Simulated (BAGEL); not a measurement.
**quartet CH3GeO2 at 4 levels**

Wanted: a comparison of 4 runs (UHF/STO-3G, UHF/3-21G, ROHF/6-31G*, UHF/6-31G*) of quartet CH3GeO2. 

The results are computed with BAGEL 1.2.2.

23 further runs of the same task are left out: 4 that didn't finish, 19 set aside as unsound or not needed.

## (1) The molecule

CH3GeO2 has 7 atoms, charge 0, and is taken as a quartet. SMILES of the parent species: `O=C[O][GeH2]`. The shape comes from GFN2-xTB, which is rough for such elements, and wasn't checked as a minimum. That shape belongs to the parent species and isn't relaxed for this state.

Bond lengths: O1–C2 1.217 Å, C2–O3 1.273 Å, O3–Ge4 1.971 Å, C2–H5 1.102 Å, Ge4–H6 1.617 Å, Ge4–H7 1.588 Å. Angles: O1–C2–O3 122.7°, C2–O3–Ge4 101.0°, O1–C2–H5 121.4°, O3–C2–H5 115.9°, O3–Ge4–H6 92.2°, O3–Ge4–H7 96.2°, H6–Ge4–H7 104.4°. A long bond or contact: O1–Ge4 2.481 Å.

## (2) A single-point energy at UHF/STO-3G (density fitting with qzvpp-jkfit) (run 1)

Contents of job.json:

```json
{ "bagel" : [

{
  "title" : "molecule",
  "basis" : "sto-3g",
  "df_basis" : "qzvpp-jkfit",
  "angstrom" : true,
  "geometry" : [
    { "atom" : "O", "xyz" : [       0.043680,      -1.406260,       0.788880 ] },
    { "atom" : "C", "xyz" : [       0.947420,      -0.632270,       0.532390 ] },
    { "atom" : "O", "xyz" : [       0.740360,       0.541160,       0.084610 ] },
    { "atom" : "Ge", "xyz" : [      -1.221600,       0.533590,      -0.099360 ] },
    { "atom" : "H", "xyz" : [       2.003380,      -0.911830,       0.681540 ] },
    { "atom" : "H", "xyz" : [      -1.254250,       2.100950,      -0.494270 ] },
    { "atom" : "H", "xyz" : [      -1.258990,      -0.225330,      -1.493790 ] }
  ]
},

{
  "title" : "uhf",
  "nopen" : 3
},

{
  "title" : "print",
  "file" : "orbitals.molden",
  "orbitals" : true
}

]}
```

On the command line:

```sh
$ BAGEL_NUM_THREADS=1 BAGEL job.json > job.out
```

Standard output:

```text
* using 1 threads per process

  ===============================================================
  ===============================================================

  *** Geometry ***

  { "atom" : "O", "xyz" : [      0.082543,     -2.657446,      1.490767 ] },
  { "atom" : "C", "xyz" : [      1.790364,     -1.194817,      1.006071 ] },
  { "atom" : "O", "xyz" : [      1.399078,      1.022644,      0.159890 ] },
  { "atom" : "Ge", "xyz" : [     -2.308489,      1.008339,     -0.187763 ] },
  { "atom" : "H", "xyz" : [      3.785840,     -1.723109,      1.287924 ] },
  { "atom" : "H", "xyz" : [     -2.370189,      3.970220,     -0.934035 ] },
  { "atom" : "H", "xyz" : [     -2.379146,     -0.425812,     -2.822854 ] },

  Number of auxiliary basis functions:      549

  Since a DF basis is specified, we compute 2- and 3-index integrals:
    o Being stored without compression. Storage requirement is 0.006 GB

  Number of basis functions:       36
  Number of electrons      :       57

    * METHOD: MOLECULE                             0.21

  *** Open-shell HF ***

  === Nuclear Repulsion ===
   260.6734581710

      * DIIS with orbital gradients will be used.

  === UHF iteration (sto-3g) ===
      0      -2238.21575377          0.02626495           0.07
      1      -2238.34504100          0.00997901           0.07
      2      -2238.36614166          0.00424031           0.07
      3      -2238.37059509          0.00213234           0.06
      4      -2238.37267191          0.00084302           0.07
      5      -2238.37321078          0.00048478           0.08
      6      -2238.37350693          0.00022341           0.08
      7      -2238.37357473          0.00012793           0.07
      8      -2238.37359844          0.00007783           0.06
      9      -2238.37360858          0.00004647           0.07
     10      -2238.37361253          0.00003403           0.07
     11      -2238.37361404          0.00002912           0.07
     12      -2238.37361544          0.00002692           0.07
     13      -2238.37361649          0.00002528           0.07
     14      -2238.37361794          0.00002318           0.07
     15      -2238.37362019          0.00001929           0.07
     16      -2238.37362240          0.00001440           0.06
     17      -2238.37362374          0.00000981           0.07
     18      -2238.37362433          0.00000550           0.07
     19      -2238.37362445          0.00000332           0.07
     20      -2238.37362446          0.00000212           0.07
     21      -2238.37362446          0.00000170           0.07
     22      -2238.37362446          0.00000128           0.08
     23      -2238.37362447          0.00000100           0.07
     24      -2238.37362447          0.00000076           0.07
     25      -2238.37362447          0.00000068           0.06
     26      -2238.37362447          0.00000057           0.07
     27      -2238.37362447          0.00000046           0.07
     28      -2238.37362447          0.00000034           0.07
     29      -2238.37362447          0.00000025           0.07
     30      -2238.37362447          0.00000020           0.07
     31      -2238.37362447          0.00000011           0.08
     32      -2238.37362447          0.00000007           0.07
     33      -2238.37362447          0.00000004           0.06
     34      -2238.37362447          0.00000002           0.06
     35      -2238.37362447          0.00000001           0.07
     36      -2238.37362447          0.00000001           0.08
     37      -2238.37362447          0.00000001           0.07
    * SCF iteration converged.

    * S^2 (UHF) is 3.7749

    * Permanent dipole moment:
           (    0.675046,     0.070577,    -0.154267) a.u.

    * METHOD: UHF                                  2.74

    * METHOD: PRINT                                0.00

  ===============================================================
```

Wall time 3.3 s (1 thread of Arm Neoverse V2, shared host).

## (3) The energy at UHF/3-21G (density fitting with qzvpp-jkfit) (run 2)

Contents of calc.json:

```json
{ "bagel": [

{
  "title": "molecule",
  "basis": "3-21g",
  "df_basis": "qzvpp-jkfit",
  "angstrom": true,
  "geometry": [
    { "atom": "O", "xyz": [       0.043680,      -1.406260,       0.788880 ] },
    { "atom": "C", "xyz": [       0.947420,      -0.632270,       0.532390 ] },
    { "atom": "O", "xyz": [       0.740360,       0.541160,       0.084610 ] },
    { "atom": "Ge", "xyz": [      -1.221600,       0.533590,      -0.099360 ] },
    { "atom": "H", "xyz": [       2.003380,      -0.911830,       0.681540 ] },
    { "atom": "H", "xyz": [      -1.254250,       2.100950,      -0.494270 ] },
    { "atom": "H", "xyz": [      -1.258990,      -0.225330,      -1.493790 ] }
  ]
},

{ "title": "uhf", "nopen": 3 },

{ "title": "print", "file": "orbitals.molden", "orbitals": true }

]}
```

On the command line:

```sh
$ BAGEL_NUM_THREADS=1 BAGEL calc.json > calc.out
```

Standard output:

```text
* using 1 threads per process

  ===============================================================
  ===============================================================

  *** Geometry ***

  { "atom" : "O", "xyz" : [      0.082543,     -2.657446,      1.490767 ] },
  { "atom" : "C", "xyz" : [      1.790364,     -1.194817,      1.006071 ] },
  { "atom" : "O", "xyz" : [      1.399078,      1.022644,      0.159890 ] },
  { "atom" : "Ge", "xyz" : [     -2.308489,      1.008339,     -0.187763 ] },
  { "atom" : "H", "xyz" : [      3.785840,     -1.723109,      1.287924 ] },
  { "atom" : "H", "xyz" : [     -2.370189,      3.970220,     -0.934035 ] },
  { "atom" : "H", "xyz" : [     -2.379146,     -0.425812,     -2.822854 ] },

  Number of auxiliary basis functions:      549

  Since a DF basis is specified, we compute 2- and 3-index integrals:
    o Being stored without compression. Storage requirement is 0.013 GB

  Number of basis functions:       55
  Number of electrons      :       57

    * METHOD: MOLECULE                             0.21

  *** Open-shell HF ***

  === Nuclear Repulsion ===
   260.6734581710

      * DIIS with orbital gradients will be used.

  === UHF iteration (3-21g) ===
      0      -2252.97219661          0.05409044           0.12
      1      -2252.76867184          0.07747938           0.12
      2      -2252.79120566          0.07830850           0.12
      3      -2253.32539918          0.00901713           0.10
      4      -2253.36379716          0.00699176           0.11
      5      -2253.38816803          0.00536758           0.13
      6      -2253.40729114          0.00195814           0.12
      7      -2253.40853698          0.00130079           0.11
      8      -2253.41007446          0.00067002           0.11
      9      -2253.41060955          0.00037627           0.10
     10      -2253.41074846          0.00029342           0.12
     11      -2253.41081691          0.00028819           0.12
     12      -2253.41087982          0.00027714           0.10
     13      -2253.41101892          0.00027081           0.11
     14      -2253.41116178          0.00026159           0.11
     15      -2253.41146147          0.00024605           0.11
[... 24 lines of this table left out ...]
     40      -2253.41248752          0.00000006           0.12
     41      -2253.41248752          0.00000005           0.10
     42      -2253.41248752          0.00000005           0.12
     43      -2253.41248752          0.00000004           0.11
     44      -2253.41248752          0.00000002           0.10
     45      -2253.41248752          0.00000002           0.12
     46      -2253.41248752          0.00000001           0.11
     47      -2253.41248752          0.00000001           0.12
    * SCF iteration converged.

    * S^2 (UHF) is 3.7696

    * Permanent dipole moment:
           (    0.811055,     0.198664,    -0.205180) a.u.

    * METHOD: UHF                                  5.60

    * METHOD: PRINT                                0.01

  ===============================================================
```

It took 6 s on 1 thread of Arm Neoverse V2, shared host; peak memory 0.099 GiB.

## (4) A single-point energy at ROHF/6-31G(d) (density fitting with qzvpp-jkfit, spherical functions) (run 3)

Contents of job.json:

```json
{ "bagel": [

{
  "title": "molecule",
  "basis": "6-31gs.json",
  "df_basis": "qzvpp-jkfit",
  "angstrom": true,
  "geometry": [
    { "atom": "O", "xyz": [       0.043680,      -1.406260,       0.788880 ] },
    { "atom": "C", "xyz": [       0.947420,      -0.632270,       0.532390 ] },
    { "atom": "O", "xyz": [       0.740360,       0.541160,       0.084610 ] },
    { "atom": "Ge", "xyz": [      -1.221600,       0.533590,      -0.099360 ] },
    { "atom": "H", "xyz": [       2.003380,      -0.911830,       0.681540 ] },
    { "atom": "H", "xyz": [      -1.254250,       2.100950,      -0.494270 ] },
    { "atom": "H", "xyz": [      -1.258990,      -0.225330,      -1.493790 ] }
  ]
},

{ "title": "rohf", "nopen": 3 },

{ "title": "print", "file": "orbitals.molden", "orbitals": true }

]}
```

The basis set 6-31G* is read from a file made from the Basis Set Exchange's data (not shown).

On the command line:

```sh
$ BAGEL_NUM_THREADS=1 BAGEL job.json > job.out
```

Standard output:

```text
* using 1 threads per process

  ===============================================================
  ===============================================================

  *** Geometry ***

  { "atom" : "O", "xyz" : [      0.082543,     -2.657446,      1.490767 ] },
  { "atom" : "C", "xyz" : [      1.790364,     -1.194817,      1.006071 ] },
  { "atom" : "O", "xyz" : [      1.399078,      1.022644,      0.159890 ] },
  { "atom" : "Ge", "xyz" : [     -2.308489,      1.008339,     -0.187763 ] },
  { "atom" : "H", "xyz" : [      3.785840,     -1.723109,      1.287924 ] },
  { "atom" : "H", "xyz" : [     -2.370189,      3.970220,     -0.934035 ] },
  { "atom" : "H", "xyz" : [     -2.379146,     -0.425812,     -2.822854 ] },

  Number of auxiliary basis functions:      549

  Since a DF basis is specified, we compute 2- and 3-index integrals:
    o Being stored without compression. Storage requirement is 0.028 GB

  Number of basis functions:       80
  Number of electrons      :       57

    * METHOD: MOLECULE                             0.29

  *** Open-shell HF ***

  === Nuclear Repulsion ===
   260.6734581710

      * DIIS with orbital gradients will be used.

  === ROHF iteration (6-31gs.json) ===
      0      -2263.65470456          0.04520889           0.19
      1      -2262.97358799          0.07850723           0.18
      2      -2262.96500161          0.07773341           0.17
      3      -2264.08217824          0.00913482           0.18
      4      -2264.12627757          0.00626936           0.18
      5      -2264.15328118          0.00486143           0.18
      6      -2264.17283435          0.00225939           0.18
      7      -2264.17890049          0.00149054           0.18
      8      -2264.18085487          0.00118445           0.17
      9      -2264.18235937          0.00068103           0.19
     10      -2264.18317824          0.00048791           0.17
     11      -2264.18359963          0.00043295           0.17
     12      -2264.18393464          0.00042744           0.18
     13      -2264.18426874          0.00041833           0.18
     14      -2264.18492971          0.00040757           0.17
     15      -2264.18592751          0.00039066           0.18
[... 25 lines of this table left out ...]
     41      -2264.18973009          0.00000011           0.19
     42      -2264.18973009          0.00000009           0.18
     43      -2264.18973009          0.00000006           0.16
     44      -2264.18973010          0.00000004           0.19
     45      -2264.18973009          0.00000003           0.18
     46      -2264.18973009          0.00000002           0.17
     47      -2264.18973009          0.00000001           0.19
     48      -2264.18973009          0.00000001           0.17
    * SCF iteration converged.

    * S^2 (ROHF) is 3.7500

    * Permanent dipole moment:
           (    0.803770,     0.147028,    -0.106686) a.u.

    * METHOD: ROHF                                 8.95

    * METHOD: PRINT                                0.01

  ===============================================================
```

Wall time 9.6 s (1 thread of Arm Neoverse V2, shared host); peak memory 0.13 GiB.

## (5) A single-point energy at UHF/6-31G(d) (density fitting with qzvpp-jkfit, spherical functions) (run 4)

Contents of job.json:

```json
{ "bagel" : [

{
  "title" : "molecule",
  "basis" : "6-31gs.json",
  "df_basis" : "qzvpp-jkfit",
  "angstrom" : true,
  "geometry" : [
    { "atom" : "O", "xyz" : [       0.043680,      -1.406260,       0.788880 ] },
    { "atom" : "C", "xyz" : [       0.947420,      -0.632270,       0.532390 ] },
    { "atom" : "O", "xyz" : [       0.740360,       0.541160,       0.084610 ] },
    { "atom" : "Ge", "xyz" : [      -1.221600,       0.533590,      -0.099360 ] },
    { "atom" : "H", "xyz" : [       2.003380,      -0.911830,       0.681540 ] },
    { "atom" : "H", "xyz" : [      -1.254250,       2.100950,      -0.494270 ] },
    { "atom" : "H", "xyz" : [      -1.258990,      -0.225330,      -1.493790 ] }
  ]
},

{ "title" : "uhf", "nopen" : 3 },

{ "title" : "print", "file" : "orbitals.molden", "orbitals" : true }

]}
```

The basis set 6-31G* is read from a file made from the Basis Set Exchange's data (not shown).

On the command line:

```sh
$ BAGEL_NUM_THREADS=1 BAGEL job.json > job.out
```

Standard output:

```text
* using 1 threads per process

  ===============================================================
  ===============================================================

  *** Geometry ***

  { "atom" : "O", "xyz" : [      0.082543,     -2.657446,      1.490767 ] },
  { "atom" : "C", "xyz" : [      1.790364,     -1.194817,      1.006071 ] },
  { "atom" : "O", "xyz" : [      1.399078,      1.022644,      0.159890 ] },
  { "atom" : "Ge", "xyz" : [     -2.308489,      1.008339,     -0.187763 ] },
  { "atom" : "H", "xyz" : [      3.785840,     -1.723109,      1.287924 ] },
  { "atom" : "H", "xyz" : [     -2.370189,      3.970220,     -0.934035 ] },
  { "atom" : "H", "xyz" : [     -2.379146,     -0.425812,     -2.822854 ] },

  Number of auxiliary basis functions:      549

  Since a DF basis is specified, we compute 2- and 3-index integrals:
    o Being stored without compression. Storage requirement is 0.028 GB

  Number of basis functions:       80
  Number of electrons      :       57

    * METHOD: MOLECULE                             0.29

  *** Open-shell HF ***

  === Nuclear Repulsion ===
   260.6734581710

      * DIIS with orbital gradients will be used.

  === UHF iteration (6-31gs.json) ===
      0      -2263.65470456          0.04520889           0.18
      1      -2263.00640397          0.07773419           0.18
      2      -2263.02147576          0.07670210           0.17
      3      -2264.08506557          0.00904017           0.17
      4      -2264.13527266          0.00607286           0.18
      5      -2264.16399883          0.00477761           0.18
      6      -2264.18675165          0.00221699           0.17
      7      -2264.19336926          0.00125888           0.19
      8      -2264.19469547          0.00100668           0.18
      9      -2264.19602602          0.00060543           0.17
     10      -2264.19676833          0.00040978           0.18
     11      -2264.19707155          0.00035750           0.17
     12      -2264.19727660          0.00034921           0.19
     13      -2264.19750382          0.00033799           0.16
     14      -2264.19805055          0.00032504           0.19
     15      -2264.19867892          0.00030495           0.17
[... 33 lines of this table left out ...]
     49      -2264.20105506          0.00000004           0.18
     50      -2264.20105506          0.00000003           0.18
     51      -2264.20105506          0.00000002           0.17
     52      -2264.20105506          0.00000002           0.18
     53      -2264.20105506          0.00000002           0.18
     54      -2264.20105506          0.00000001           0.17
     55      -2264.20105506          0.00000001           0.16
     56      -2264.20105506          0.00000001           0.18
    * SCF iteration converged.

    * S^2 (UHF) is 3.7769

    * Permanent dipole moment:
           (    0.780499,     0.133627,    -0.087362) a.u.

    * METHOD: UHF                                 10.26

    * METHOD: PRINT                                0.01

  ===============================================================
```

Run time: 11 s. Hardware: 1 thread of Arm Neoverse V2, shared host; peak memory 0.13 GiB.

## (6) Overview of the runs

```tsv
run	level	energy (Eh)	dipole moment (D)	⟨S²⟩	wall time
1	UHF/STO-3G (density fitting with qzvpp-jkfit)	-2238.373624	1.77	3.775	3.3 s
2	UHF/3-21G (density fitting with qzvpp-jkfit)	-2253.412488	2.19	3.770	6 s
3	ROHF/6-31G* (density fitting with qzvpp-jkfit, spherical functions)	-2264.189730	2.09	3.750	9.6 s
4	UHF/6-31G* (density fitting with qzvpp-jkfit, spherical functions)	-2264.201055	2.02	3.777	11 s
```

## (7) Summary of results

| quantity | value |
| --- | --- |
| run 4: total energy | -2264.20106 Eh |
| run 4: dipole moment | 2.02 D |
| run 4: ⟨S²⟩ | 3.777 |

What this shows: The dipole moment (its size) runs from 1.77 D (UHF/STO-3G) to 2.19 D (UHF/3-21G). In run 1 the basis is minimal, so the values are rough. All runs together took 30 s, the longest 11 s.
